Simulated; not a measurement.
# YbSn: two normal modes frozen in

Program: an electronic-structure code. Level of theory: DFT PBEsol, scalar-relativistic, plane waves, PAW. These are calculated values, not measurements.

## (1) Starting point

Symmetry: P4/mmm, No. 123, tetragonal system. Conventional cell: a = 3.468 Å, b = 3.468 Å, c = 4.545 Å, α = 90.00°, β = 90.00°, γ = 90.00°. Yb (site symmetry 4/mmm) is surrounded by 8 Sn at 3.34 Å and 4 Yb at 3.47 Å. Around Sn (site symmetry 4/mmm) lie 8 Yb at 3.34 Å and 4 Sn at 3.47 Å.

Coordinates:

```xyz
2
Lattice="3.4679 0.0000 0.0000 0.0000 3.4679 0.0000 0.0000 0.0000 4.5454" Properties=species:S:1:pos:R:3 pbc="T T T"
Yb    0.0000    0.0000    0.0000
Sn    1.7340    1.7340    2.2727
```

## (6) The grid

The energy is mapped over two normal modes frozen in (zone-centre modes of the cell shown).

The axes are (1) amplitude of mode 4 (101 cm⁻¹), largest displacement: 9 values from −0.201 Å; (2) amplitude of mode 6 (133 cm⁻¹), largest displacement: 9 values from −0.096 Å.

Nothing else is relaxed (the cell and all other modes fixed). Energies count from the relaxed high-symmetry cell. Points are written as (first, second).

Displacement patterns for an amplitude of 1 (Å):

```
atom      x1     y1     z1     x2     y2      z2
 Yb1  -0.686  0.000  0.000  0.000  0.000  -0.686
 Sn2   1.000  0.000  0.000  0.000  0.000   1.000
```

(The set-up runs are not shown.)

## (7) Point (−0.101 Å, 0.000 Å)

Input file input.yaml:

```yaml
crystal:
  lattice:
    - [3.3987954699, 0.0, 0.0]
    - [0.0, 3.3987954699, 0.0]
    - [0.0, 0.0, 4.3989803339]
  atoms:
    - { symbol: Yb, position: [0.0202842048, 0.0, 0.0] }
    - { symbol: Sn, position: [0.4704307008, 0.5, 0.5] }
basis:
  ecutwfc: 420
kpoints:
  mp_grid: { grid: [14, 14, 10] }
hamiltonian:
  xc: pbesol
scf:
  occupations: { method: gaussian, width: 0.15 }
output:
  forces: true
  stress: true
  eigenvalues: true
```

Command:

```console
$ dft run input.yaml --threads 2 --pin off --max-ram 5120MiB --backend cpu --events-out ev --progress --plain --runs-dir out
```

What time and memory should one allow on 2 threads of Intel Xeon at 2.60GHz (Ice Lake), shared host?

About 19 s, with a peak of 0.71 GiB.
